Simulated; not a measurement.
# CaS: the cost of one run

Method: DFT PBE, scalar-relativistic, plane waves, PAW.

## (1) Starting point

The structure is tetragonal, space group I-4m2 (No. 119). Conventional cell: a = 5.424 Å, b = 5.424 Å, c = 2.961 Å, α = 90.00°, β = 90.00°, γ = 90.00°. Ca (site symmetry -4m2) has 4 S at 2.81 Å and 2 Ca at 2.96 Å as nearest neighbours. S (site symmetry -4m2) has 4 Ca at 2.81 Å as nearest neighbours.

Coordinates:

```cif
data_structure
_symmetry_space_group_name_H-M 'I-4m2'
_symmetry_Int_Tables_number 119
_cell_length_a 5.4245
_cell_length_b 5.4245
_cell_length_c 2.9612
_cell_angle_alpha 90.000
_cell_angle_beta 90.000
_cell_angle_gamma 90.000
_cell_volume 87.13
loop_
_atom_site_label
_atom_site_type_symbol
_atom_site_symmetry_multiplicity
_atom_site_Wyckoff_symbol
_atom_site_fract_x
_atom_site_fract_y
_atom_site_fract_z
_atom_site_occupancy
Ca1 Ca 2 c 0.00000 0.50000 0.25000 1
S1 S 2 a 0.00000 0.00000 0.00000 1
```

A structure generator made this guess: 6-connected net, two elements spread over the vertices (I-4m2, No. 119). Lengths come from tabulated atomic sizes and are only a guess.

## (2) Probe: one point on a coarse mesh

Contents of input.yaml:

```yaml
crystal:
  lattice:
    - [-2.7122471, 2.7122471, 1.48058432]
    - [2.7122471, -2.7122471, 1.48058432]
    - [2.7122471, 2.7122471, -1.48058432]
  atoms:
    - { symbol: Ca, position: [0.25, 0.75, 0.5] }
    - { symbol: S, position: [0.0, 0.0, 0.0] }
basis:
  ecutwfc: 420
kpoints:
  mp_grid: { grid: [6, 6, 6] }
hamiltonian:
  xc: pbe
scf:
  occupations: { method: gaussian, width: 0.1 }
  lower_state_search: "off"
output:
  forces: true
  stress: true
  eigenvalues: true
```

Started as:

```sh
$ dft run input.yaml --threads 1 --pin off --max-ram 2560MiB --backend cpu --events-out ev --progress --plain --runs-dir out
```

Q: Estimate wall time and peak memory on 1 thread of Intel Xeon Platinum 8488C (Sapphire Rapids), shared host.

About 2.3 s, with a peak of 0.35 GiB.
